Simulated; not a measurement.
# ZrSnTe4: a trial structure relaxed, part 2 of 2

Where does this trial cell of ZrSnTe4 go when cell and atoms are let free?

DFT PBE, scalar-relativistic, plane waves, PAW.

## 4. Final relaxation

File input.yaml:

```yaml
crystal:
  lattice:
    - [0.0, 4.44677846, 4.44677846]
    - [4.44677846, 0.0, 4.44677846]
    - [4.44677846, 4.44677846, 0.0]
  atoms:
    - { symbol: Zr, position: [0.75, 0.75, 0.75] }
    - { symbol: Sn, position: [0.0, 0.0, 0.0] }
    - { symbol: Te, position: [0.37409145, 0.87772566, 0.37409145] }
    - { symbol: Te, position: [0.37409145, 0.37409145, 0.87772566] }
    - { symbol: Te, position: [0.37409145, 0.37409145, 0.37409145] }
    - { symbol: Te, position: [0.87772566, 0.37409145, 0.37409145] }
basis:
  ecutwfc: 420
kpoints:
  mp_grid: { grid: [8, 8, 8] }
hamiltonian:
  xc: pbe
scf:
  occupations: { method: gaussian, width: 0.1 }
output:
  forces: true
  stress: true
  eigenvalues: true
  write_density: true
  write_potential: true
  elf: true
  volumetric_format: npy
relax:
  adjacent_minimum: "off"
  f_tol: 0.01
  max_steps: 80
  cell: { stress_tol: 0.05 }
```

Started as:

```console
$ dft run input.yaml --threads 1 --pin off --max-ram 2560MiB --backend cpu --events-out ev --progress --plain --runs-dir out
```

Standard output:

```text
Warning: RAYON_NUM_THREADS=1 ignored (pool sized by the plan → 1); use --threads N
Engine: dft, x86_64-unknown-linux-gnu
Pseudopotentials: kind: paw
Pseudopotential: Zr, paw, valence charge 12, recommended cutoff 420 eV (normal), Zr.paw
Pseudopotential: Sn, paw, valence charge 14, recommended cutoff 420 eV (normal), Sn.paw
Pseudopotential: Te, paw, valence charge 16, recommended cutoff 420 eV (normal), Te.paw
Functional definition: PBE
  parameter kappa = 0.804
  parameter beta = 0.06672455060314922
  exchange = pbe_x(kappa = kappa, mu = beta*pi^2/3)
  correlation = pbe_c(beta = beta)
Crystal: 6 atoms, lattice volume = 175.860 Å³
Basis set: ecut = 420 eV, 3479 PW (Γ), exchange–correlation on 90×90×90 points (8 copies of the dense FFT grid, shifted against one another)
Bands: 54, of which v1, the nominal top of the filled ones, is band 45 counted from 1 (44 counted from 0)
Symmetry: 24 space group operations
Space group: F-43m (ITA 216), of the structure as read, at distance tolerance 5.6e-5 Å
k-points: 29 of 512 (time reversal used)
Non-local potential: Zr, projectors of the file, l = 0: 3, l = 1: 2, l = 2: 2, l = 3: 2
Non-local potential: Sn, projectors of the file, l = 0: 2, l = 1: 2, l = 2: 2, l = 3: 2
Non-local potential: Te, projectors of the file, l = 0: 2, l = 1: 2, l = 2: 2, l = 3: 2
PAW form: soft (Blöchl's): semilocal exchange-correlation on the pseudo side does not see the compensation charge
PAW one-centre angular grid: Zr, 590 points (default); XC on 64 Gauss nodes
PAW one-centre angular grid: Sn, 590 points (default); XC on 64 Gauss nodes
PAW one-centre angular grid: Te, 590 points (default); XC on 64 Gauss nodes
Initial density: superposition of atomic densities (neutral atoms: chi_scale 0, normalization atom), corrected by the library's trained network
Initial wavefunctions: pseudopotential atomic-orbital guess
Functional: x = pbe(κ = 0.804, μ = 0.2195149727645171), c = pbe(β = 0.06672455060314922)
SCF iter   1: F=—  HF=-38124.691785 eV  |F-HF|=—  |Δ(HF+E_count)|=         —  Δρ=1.71e-3  dr2=5.21e-3  ethr=1.77e-3  ⟨swp⟩=7.3  Hψ=6372  notcnv=0
preconditioner: auto → Kerker (q_TF=auto, 2.440 Å⁻¹)  [metal: Δε(μ)=0.012 eV  Ē_g=6.587 eV  σ=0.100 eV  W_gap=0.07  n_scr=50 (ndim 8)  ℏωp=15.8 eV  f_vac=0.000  D(μ)=6.91/eV (n_scr^D=58)]
SCF iter   2: F=—  HF=-38124.692461 eV  |F-HF|=—  |Δ(HF+E_count)|=   6.76e-4  Δρ=1.04e-3  dr2=1.88e-3  ethr=5.79e-6  ⟨swp⟩=2.7  Hψ=3128  notcnv=0
SCF iter   3: F=—  HF=-38124.693068 eV  |F-HF|=—  |Δ(HF+E_count)|=   6.07e-4  Δρ=3.36e-4  dr2=3.16e-4  ethr=2.09e-6  ⟨swp⟩=2.0  Hψ=1980  notcnv=0
SCF iter   4: F=—  HF=-38124.693056 eV  |F-HF|=—  |Δ(HF+E_count)|=   1.25e-5  Δρ=1.54e-4  dr2=8.92e-5  ethr=3.51e-7  ⟨swp⟩=2.0  Hψ=1820  notcnv=0
SCF iter   5: F=—  HF=-38124.693108 eV  |F-HF|=—  |Δ(HF+E_count)|=   5.21e-5  Δρ=6.34e-5  dr2=1.42e-5  ethr=9.91e-8  ⟨swp⟩=1.5  Hψ=1542  notcnv=0
SCF iter   6: F=—  HF=-38124.693106 eV  |F-HF|=—  |Δ(HF+E_count)|=   1.51e-6  Δρ=1.08e-5  dr2=4.10e-7  ethr=1.58e-8  ⟨swp⟩=2.7  Hψ=2596  notcnv=0
SCF iter   7: F=-38124.693106 eV  HF=-38124.693106 eV  |F-HF|=3.67e-9  |Δ(HF+E_count)|=   1.09e-8  Δρ=1.96e-6  dr2=7.24e-9  ethr=1.11e-10  ⟨swp⟩=14.2  Hψ=11371  notcnv=0
SCF 1 converged in 7 iterations: F = -38124.693106 eV  dr2 = 7.24e-9
relax step   1: F+E_penalty+E_count = -38124.69310646 eV  Δ(F+E_penalty+E_count) = +0.000e0 eV  max|allowed force component| = 2.258e-1 eV/Å  Δτ_max = 0.0000 Å  P = -0.705 GPa  Ω = 175.860 Å³  (7 SCF iters, dr2 threshold 1.00e-7 eV, accepted)
Crystal: 6 atoms, lattice volume = 172.560 Å³
Basis set: ecut = 420 eV, 3383 PW (Γ), exchange–correlation on 90×90×90 points (8 copies of the dense FFT grid, shifted against one another)
Initial density: handed on by an earlier stage of this run
Initial wavefunctions: those handed on with the density
iter 1 solved again at ethr=6.84e-5 eV; its pass at ethr=3.10e-3 eV (dr2=6.15e-2 eV) is discarded
SCF iter   1: F=—  HF=-38124.695887 eV  |F-HF|=—  |Δ(HF+E_count)|=         —  Δρ=2.65e-3  dr2=4.98e-2  ethr=6.84e-5  ⟨swp⟩=1.2  Hψ=7121  notcnv=0
preconditioner: auto → Kerker (q_TF=auto, 2.448 Å⁻¹)  [metal: Δε(μ)=0.012 eV  Ē_g=6.681 eV  σ=0.100 eV  W_gap=0.07  n_scr=50 (ndim 8)  ℏωp=16.0 eV  f_vac=0.000  D(μ)=7.05/eV (n_scr^D=58)]
SCF iter   2: F=—  HF=-38124.692533 eV  |F-HF|=—  |Δ(HF+E_count)|=   3.35e-3  Δρ=1.50e-3  dr2=1.59e-2  ethr=5.53e-5  ⟨swp⟩=1.0  Hψ=1566  notcnv=0
SCF iter   3: F=—  HF=-38124.690929 eV  |F-HF|=—  |Δ(HF+E_count)|=   1.60e-3  Δρ=2.02e-4  dr2=1.62e-4  ethr=1.76e-5  ⟨swp⟩=1.6  Hψ=1586  notcnv=0
SCF iter   4: F=—  HF=-38124.690987 eV  |F-HF|=—  |Δ(HF+E_count)|=   5.80e-5  Δρ=6.17e-5  dr2=9.88e-6  ethr=1.80e-7  ⟨swp⟩=2.8  Hψ=2179  notcnv=0
SCF iter   5: F=—  HF=-38124.690986 eV  |F-HF|=—  |Δ(HF+E_count)|=   8.81e-7  Δρ=1.92e-5  dr2=8.78e-7  ethr=1.10e-8  ⟨swp⟩=2.0  Hψ=2856  notcnv=0
SCF iter   6: F=-38124.690986 eV  HF=-38124.690986 eV  |F-HF|=3.34e-9  |Δ(HF+E_count)|=   1.17e-7  Δρ=3.71e-6  dr2=3.02e-8  ethr=6.67e-10  ⟨swp⟩=12.2  Hψ=11926  notcnv=0
SCF 2 converged in 6 iterations: F = -38124.690986 eV  dr2 = 3.02e-8
relax step   2: F+E_penalty+E_count = -38124.69098577 eV  Δ(F+E_penalty+E_count) = +2.121e-3 eV  max|allowed force component| = 2.818e-1 eV/Å  Δτ_max = 0.0504 Å  P = +0.364 GPa  Ω = 172.560 Å³  energy of the carried Pulay correction = +5.502e-4 eV  (6 SCF iters, dr2 threshold 6.00e-7 eV, rejected (line search))
Crystal: 6 atoms, lattice volume = 172.558 Å³
iter 1 solved again at ethr=2.25e-6 eV; its pass at ethr=3.10e-3 eV (dr2=2.02e-3 eV) is discarded
SCF iter   1: F=—  HF=-38124.716646 eV  |F-HF|=—  |Δ(HF+E_count)|=         —  Δρ=7.99e-4  dr2=2.05e-3  ethr=2.25e-6  ⟨swp⟩=2.9  Hψ=6511  notcnv=0
preconditioner: auto → Kerker (q_TF=auto, 2.448 Å⁻¹)  [metal: Δε(μ)=0.009 eV  Ē_g=6.697 eV  σ=0.100 eV  W_gap=0.05  n_scr=50 (ndim 8)  ℏωp=16.0 eV  f_vac=0.000  D(μ)=6.86/eV (n_scr^D=58)]
SCF iter   2: F=—  HF=-38124.716470 eV  |F-HF|=—  |Δ(HF+E_count)|=   1.76e-4  Δρ=4.87e-4  dr2=7.82e-4  ethr=2.25e-6  ⟨swp⟩=1.0  Hψ=1566  notcnv=0
SCF iter   3: F=—  HF=-38124.716408 eV  |F-HF|=—  |Δ(HF+E_count)|=   6.26e-5  Δρ=8.45e-5  dr2=1.57e-5  ethr=8.68e-7  ⟨swp⟩=2.0  Hψ=1905  notcnv=0
SCF iter   4: F=—  HF=-38124.716413 eV  |F-HF|=—  |Δ(HF+E_count)|=   5.15e-6  Δρ=2.93e-5  dr2=1.85e-6  ethr=1.75e-8  ⟨swp⟩=2.2  Hψ=1789  notcnv=0
SCF iter   5: F=—  HF=-38124.716470 eV  |F-HF|=—  |Δ(HF+E_count)|=   5.76e-5  Δρ=6.37e-6  dr2=8.13e-8  ethr=2.06e-9  ⟨swp⟩=2.2  Hψ=2804  notcnv=0
SCF iter   6: F=—  HF=-38124.716470 eV  |F-HF|=—  |Δ(HF+E_count)|=   8.51e-9  Δρ=1.44e-6  dr2=4.25e-9  ethr=9.03e-11  ⟨swp⟩=2.0  Hψ=2859  notcnv=0
SCF iter   7: F=—  HF=-38124.716470 eV  |F-HF|=—  |Δ(HF+E_count)|=  4.58e-10  Δρ=3.93e-7  dr2=2.59e-10  ethr=4.73e-12  ⟨swp⟩=2.0  Hψ=2183  notcnv=0
SCF iter   8: F=-38124.716470 eV  HF=-38124.716470 eV  |F-HF|=2.91e-11  |Δ(HF+E_count)|=  2.91e-11  Δρ=1.24e-7  dr2=4.17e-11  ethr=1.00e-12  ⟨swp⟩=7.5  Hψ=8102  notcnv=0
SCF 3 converged in 8 iterations: F = -38124.716470 eV  dr2 = 4.17e-11
relax step   3: F+E_penalty+E_count = -38124.71647036 eV  Δ(F+E_penalty+E_count) = -2.336e-2 eV  max|allowed force component| = 4.985e-2 eV/Å  Δτ_max = 0.0183 Å  P = +0.238 GPa  Ω = 172.558 Å³  energy of the carried Pulay correction = +5.505e-4 eV  (8 SCF iters, accepted)
[... 11 lines left out ...]
relax step   4: F+E_penalty+E_count = -38124.71776708 eV  Δ(F+E_penalty+E_count) = -1.297e-3 eV  max|allowed force component| = 1.000e-3 eV/Å  Δτ_max = 0.0051 Å  P = -0.003 GPa  Ω = 173.363 Å³  energy of the carried Pulay correction = +4.153e-4 eV  (6 SCF iters, dr2 threshold 1.55e-7 eV, accepted)
Initial wavefunctions: pseudopotential atomic-orbital guess (no wavefunctions were taken with the density)
iter 1 solved again at ethr=5.97e-7 eV; its pass at ethr=3.10e-3 eV (dr2=5.37e-4 eV) is discarded
SCF iter   1: F=—  HF=-38124.717320 eV  |F-HF|=—  |Δ(HF+E_count)|=         —  Δρ=1.34e-5  dr2=4.58e-8  ethr=5.97e-7  ⟨swp⟩=3.6  Hψ=9994  notcnv=0
eigensolver tolerance schedule: the retry pair's looser diagonalisation over-reported the residual by 11733.80 of it (diagonalisation noise at an unbounded share of the residual, at the tolerance the schedule requests for it); recorded, not acted on — ethr = c·dr2/N_el stays at c = 1.0e-1
preconditioner: auto → Kerker (q_TF=auto, 2.446 Å⁻¹)  [metal: Δε(μ)=0.017 eV  Ē_g=6.664 eV  σ=0.100 eV  W_gap=0.09  n_scr=50 (ndim 8)  ℏωp=16.0 eV  f_vac=0.000  D(μ)=6.89/eV (n_scr^D=58)]
SCF iter   2: F=—  HF=-38124.717349 eV  |F-HF|=—  |Δ(HF+E_count)|=   2.96e-5  Δρ=6.97e-6  dr2=1.42e-8  ethr=5.08e-11  ⟨swp⟩=4.1  Hψ=3950  notcnv=0
SCF iter   3: F=—  HF=-38124.717349 eV  |F-HF|=—  |Δ(HF+E_count)|=   2.44e-8  Δρ=1.31e-6  dr2=1.56e-9  ethr=1.58e-11  ⟨swp⟩=2.0  Hψ=2840  notcnv=0
SCF iter   4: F=—  HF=-38124.717349 eV  |F-HF|=—  |Δ(HF+E_count)|=  1.82e-10  Δρ=3.23e-7  dr2=1.40e-10  ethr=1.73e-12  ⟨swp⟩=2.0  Hψ=2842  notcnv=0
iter 5 did not close the SCF: its close was put off for the readings that it lacked (scf_convergence_deferred on its scf_iter line)
SCF iter   5: F=-38124.717349 eV  HF=-38124.717349 eV  |F-HF|=2.91e-11  |Δ(HF+E_count)|=  4.37e-11  Δρ=7.93e-8  dr2=1.75e-11  ethr=1.00e-12  ⟨swp⟩=1.0  Hψ=1566  notcnv=0
SCF iter   6: F=-38124.717349 eV  HF=-38124.717349 eV  |F-HF|=0.00e0  |Δ(HF+E_count)|=  7.28e-12  Δρ=2.00e-8  dr2=9.72e-13  ethr=1.00e-12  ⟨swp⟩=6.0  Hψ=7402  notcnv=0
SCF 5 converged in 6 iterations: F = -38124.717349 eV  dr2 = 9.72e-13
relax step   5: F+E_penalty+E_count = -38124.71734936 eV  Δ(F+E_penalty+E_count) = +4.177e-4 eV  max|allowed force component| = 1.002e-3 eV/Å  Δτ_max = 0.0000 Å  P = -0.003 GPa  Ω = 173.363 Å³  stress off target by 2.86e-3 GPa  SCF on the basis re-selected at this cell (its energy is not comparable with the rows above)  (6 SCF iters)
basis re-selected at this cell: Δ(F+E_penalty+E_count) = +4.177e-4 eV, ΔP = +0.000 GPa vs the last step (what re-selecting the basis moved, of the pressure what is left beyond the Pulay correction that the steps carried, after the strain that the cell walked since its last selection, with what the two solves' SCF thresholds leave and, on support functions, any second-order correction that the steps lacked; it is no measure of the basis error at this ecutwfc). This SCF's stress stands 2.86e-3 GPa from its target on what of the cell is left free (relax.cell.stress_tol is 5.00e-2 GPa) and its largest allowed force component is 1.00e-3 eV/Å (relax.f_tol is 1.00e-2 eV/Å): within both
SCF converged after 6 iterations
Free energy (F): -38124.717349 eV
Harris-Foulkes:  -38124.717349 eV  (|F-HF|=0.00e0)
Internal energy: -38124.682922 eV  (E = F + TS)
E sigma→0 (E₀):  -38124.700136 eV
Entropy (-TS):   -0.034427 eV (-5.738 meV/atom)
Fermi energy:    11.387492 eV
--- Per-component energies (eV) ---
  E_band       = -1145.411600
  E_kinetic    = 1235.058770
  E_local      = -6206.014506  (includes V_loc(G=0)·N_el)
  E_nonlocal   = -1193.848564
  E_hartree    = 3834.145208
  E_xc         = -1039.765964
  E_vxc        = -701.014206  (∫ρ·V_xc dr)
  E_paw        = -25735.196537  (= ΣΔE_a)
  E_vpaw       = -1947.882884  (= ΣTr[D̂ρ^β])
  E_aug_tail   = -0.000667  (compensation charges beyond the density's cutoff)
  E_ewald      = -9019.060661
  E_smearing   = -0.034427  (= −TS)
  E_closure    = 0.000000  (closes the sum)
  Σ components = -38124.717349   (vs F -38124.717349, Δ=0.00e0)
--- Forces (eV/Å), atoms counted from 1 ---
  atom   1  Zr     0.00000000    -0.00000000     0.00000000
  atom   2  Sn     0.00000000     0.00000000     0.00000000
  atom   3  Te     0.00100207    -0.00100207     0.00100207
  atom   4  Te     0.00100207     0.00100207    -0.00100207
  atom   5  Te    -0.00100207    -0.00100207    -0.00100207
  atom   6  Te    -0.00100207     0.00100207     0.00100207
  max |Σ_I F_I| component: 1.69e-16 eV/Å
--- Stress (GPa, compression-positive) ---
       -0.002858       0.000000       0.000000
        0.000000      -0.002858      -0.000000
        0.000000      -0.000000      -0.002858
  P = ⅓ Tr σ = -0.0029 GPa (-0.029 kbar)
--- Band table (eV; the first three rows and the last of 29) ---
  k-point 0: bands = ["-39.1836", "-26.3948", "-26.3630", "-26.3630", "-26.3630", "-26.3548", "-26.3548", "-26.3074", "-26.3074", "-26.3074", "-26.2809", "-26.2809", "-26.2809", "-26.2647", "-26.2647", "-26.2647", "-26.2535", "-26.2535", "-26.2397", "-26.2397", "-26.2397", "-17.1236", "-17.1236", "-17.1236", "-10.1969", "-10.1969", "-10.1969", "-10.1969", "-10.1969", "-3.0249", "0.6940", "0.6940", "0.6940", "3.5842", "4.9116", "5.7952", "5.7952", "5.7952", "7.1440", "7.1440", "10.5655", "10.5655", "10.5655", "11.7230", "12.3562", "12.3562", "12.3562", "12.5748", "12.5748", "12.5748", "12.5805", "12.5805", "13.5707", "13.5707"]
  k-point 1: bands = ["-39.1836", "-26.3928", "-26.3622", "-26.3616", "-26.3616", "-26.3532", "-26.3532", "-26.3101", "-26.3077", "-26.3077", "-26.2828", "-26.2828", "-26.2809", "-26.2648", "-26.2642", "-26.2642", "-26.2537", "-26.2537", "-26.2410", "-26.2410", "-26.2397", "-17.1237", "-17.1236", "-17.1236", "-10.1969", "-10.1969", "-10.1969", "-10.1968", "-10.1968", "-2.9608", "0.4064", "0.6750", "0.6750", "3.8737", "4.7015", "5.8877", "5.8877", "6.1978", "7.1667", "7.1667", "10.2060", "10.6173", "10.6173", "11.9267", "11.9267", "11.9993", "12.4473", "12.4473", "12.5896", "12.6851", "12.8237", "12.8237", "12.9925", "13.5838"]
  k-point 2: bands = ["-39.1836", "-26.3881", "-26.3597", "-26.3597", "-26.3592", "-26.3466", "-26.3466", "-26.3178", "-26.3087", "-26.3087", "-26.2882", "-26.2882", "-26.2809", "-26.2648", "-26.2627", "-26.2627", "-26.2542", "-26.2542", "-26.2443", "-26.2443", "-26.2397", "-17.1239", "-17.1236", "-17.1236", "-10.1970", "-10.1970", "-10.1970", "-10.1968", "-10.1968", "-2.7793", "-0.1834", "0.6305", "0.6305", "4.1123", "4.8287", "6.0872", "6.0872", "6.9076", "7.3187", "7.3187", "9.9841", "10.4056", "10.4056", "11.4752", "11.5317", "11.5317", "12.1761", "12.2794", "12.2794", "12.6260", "12.8364", "12.8364", "13.8898", "13.8898"]
  k-point 28: bands = ["-39.1836", "-26.3653", "-26.3626", "-26.3506", "-26.3499", "-26.3306", "-26.3279", "-26.3275", "-26.3261", "-26.3066", "-26.3048", "-26.2953", "-26.2953", "-26.2619", "-26.2615", "-26.2569", "-26.2562", "-26.2535", "-26.2525", "-26.2473", "-26.2472", "-17.1241", "-17.1239", "-17.1238", "-10.1971", "-10.1971", "-10.1968", "-10.1968", "-10.1966", "-1.7766", "-1.6623", "0.3703", "0.3903", "4.1285", "6.1599", "6.2781", "6.4751", "8.2721", "8.3440", "8.6558", "8.7362", "8.8870", "10.5293", "10.7547", "11.0649", "11.3455", "11.6652", "11.6920", "12.2500", "12.5582", "12.6622", "12.9072", "13.0738", "13.5191"]
--- Relaxed structure (4 steps of the walk, 3 accepted, 1 SCFs on fresh bases) ---
  F+E_penalty+E_count = -38124.71734936 eV   max|allowed force component| = 1.002e-3 eV/Å   (the final SCF, on the basis selected at the relaxed cell)
  cell:  # Å, volume = 173.3629 Å³
    - [-4.3813132453843435e-33, 4.425633187932856, 4.425633187932856]
    - [4.425633187932856, -3.439022746579054e-33, 4.425633187932856]
    - [4.425633187932856, 4.425633187932856, -2.3180409154641244e-33]
  atoms:
    - { symbol: Zr, position: [0.7499999999999999, 0.7499999999999999, 0.7499999999999999] }
    - { symbol: Sn, position: [-1.856873520087563e-17, -1.8471208221986248e-17, -1.8552480704394072e-17] }
    - { symbol: Te, position: [0.37560857862899977, 0.8731742641130005, 0.37560857862899977] }
    - { symbol: Te, position: [0.37560857862899977, 0.37560857862899977, 0.8731742641130005] }
    - { symbol: Te, position: [0.37560857862899977, 0.37560857862899977, 0.37560857862899977] }
    - { symbol: Te, position: [0.8731742641130005, 0.37560857862899977, 0.37560857862899977] }
```

Wall time 4.3 min (1 thread of Intel Xeon at 2.50GHz (Skylake/Cascade Lake), shared host); peak memory 0.59 GiB.

The steps of the relaxation:

```
step  E - E(step 1) (eV/cell)  largest force component (eV/Å)  pressure (GPa)  volume (Å³)
   1                   0.0000                          0.2258           -0.71       175.86
   2                   0.0021                          0.2818            0.36       172.56
   3                  -0.0234                          0.0499            0.24       172.56
   4                  -0.0247                          0.0010            0.00       173.36
   5                  -0.0242                          0.0010            0.00       173.36
```

Step 1 is the start. Step 5 repeats the geometry before it on a plane-wave basis chosen anew for that cell, so its energy need not be comparable with the rows above. Step 2 was tried and not accepted.

Lengths and angles in the start's conventional setting:

|  | before | after | change |
| --- | --- | --- | --- |
| a (Å) | 8.894 | 8.851 | -0.5 % |
| b (Å) | 8.894 | 8.851 | -0.5 % |
| c (Å) | 8.894 | 8.851 | -0.5 % |
| volume (Å³/atom) | 29.31 | 28.89 | -1.4 % |
| shortest distance (Å) | 3.121 | 3.114 | -0.2 % |
| space group (0.01 Å) | F-43m | F-43m | same |

Forces and stress were held to the start's 24 operations: a distortion of lower symmetry was not tested.

Axes a, b and c in the maps are those of this run's conventional cell (a, b, c = 8.851, 8.851, 8.851 Å).

Density in a lattice plane of the grid's cell (edges 8.85 and 8.85 Å, at 0.124 of the third edge), which holds Te.

Ten even steps from ' ' (0.07 e/Å³) to '@' (13.59 e/Å³):
```
                ..::..                          
              ..++@@**..                        
              ..++@@**..                        
                ......                          
                                                
    ......                                      
  ..**@@++..                                    
  ..**@@++..                                    
    ..::..                                      
                                                
                                        ..::..  
                                      ..++@@**..
                                      ..++@@**..
                                        ......  
                                                
                            ......              
                          ..**@@++..            
                          ..**@@++..            
                            ..::..              
                                                
```
Columns run along the first of these edges and rows up along the second, over one cell in 24 and 20 even steps from the bottom left corner. Atoms in the plane (fractional): Te at (0.12, 0.62), Te at (0.62, 0.12), Te at (0.38, 0.88), Te at (0.88, 0.38).

ELF in the same plane.

Ten even steps from ' ' (0.01) to '@' (0.61):
```
++++==--::==@@%%**++**####====****++----==******
++==::....++%%**..  ..**%%**--::::::::--++####**
--::......++%%**..  ..##@@##--::......::==****++
::--========##%%**++**%%@@**--::....::::::------
**@@@@%%%%##++##%%%%@@@@**==::::..::--::..::::==
@@%%**++**%%##========--::------::::::....::--**
@@##..  ..**%%++......::--++****==::......::--##
%%**..  ..**%%++....::==++**####++--::::::::--**
####**++**%%@@==::--==++++******==----++****====
++##%%%%@@@@**----==++++++++++==----**@@@@%%%%##
##====****++----==******++++==--::==@@%%**++**##
%%**--::::::::--++####**++==::....++%%**..  ..**
@@##--::......::==****++--::......++%%**..  ..##
@@**--::....::::::------::--========##%%**++**%%
**==::::..::--::..::::==**@@@@%%%%##++##%%%%@@@@
::------::::::....::--**@@%%**++**%%##========--
--++****==::......::--##@@##..  ..**%%++......::
++**####++--::::::::--**%%**..  ..**%%++....::==
++******==----++****====####**++**%%@@==::--==++
++++++==----**@@@@%%%%##++##%%%%@@@@**----==++++
```
Columns run along the first of these edges and rows up along the second, over one cell in 24 and 20 even steps from the bottom left corner. Atoms in the plane (fractional): Te at (0.12, 0.62), Te at (0.62, 0.12), Te at (0.38, 0.88), Te at (0.88, 0.38).

Both are smooth fields of the valence electrons: close to the nuclei they are not physical.

Maxima of ELF outside the ion cores: 0.64 beside Te, off the lines to its neighbours, 1.3 Å from Te; 0.50 beside Sn, off the lines to its neighbours, 1.7 Å from Sn.

## 5. What came out

This closing draws on all 2 parts. Changes of volume or cell count from the first structure of part 1.

| quantity | value |
| --- | --- |
| symmetry at the end (tolerance 0.05 Å) | space group F-43m (No. 216) |
| conventional cell | a = 8.851 Å, b = 8.851 Å, c = 8.851 Å, α = 90.00°, β = 90.00°, γ = 90.00° |
| volume | 28.89 Å³/atom |
| energy over the elements, grey Sn | +0.53 eV/atom |
| gap on the mesh | none (metal) |

What this shows: The space group F-43m (No. 216) is kept, and the volume per atom shrinks by 1.4 % from the first guess. The formation energy is positive, so the separate elements lie lower. No finished test with a distortion of lower symmetry is shown, so the end may be a saddle point. The runs treat Te without spin-orbit coupling. Other magnetic orders were not searched.
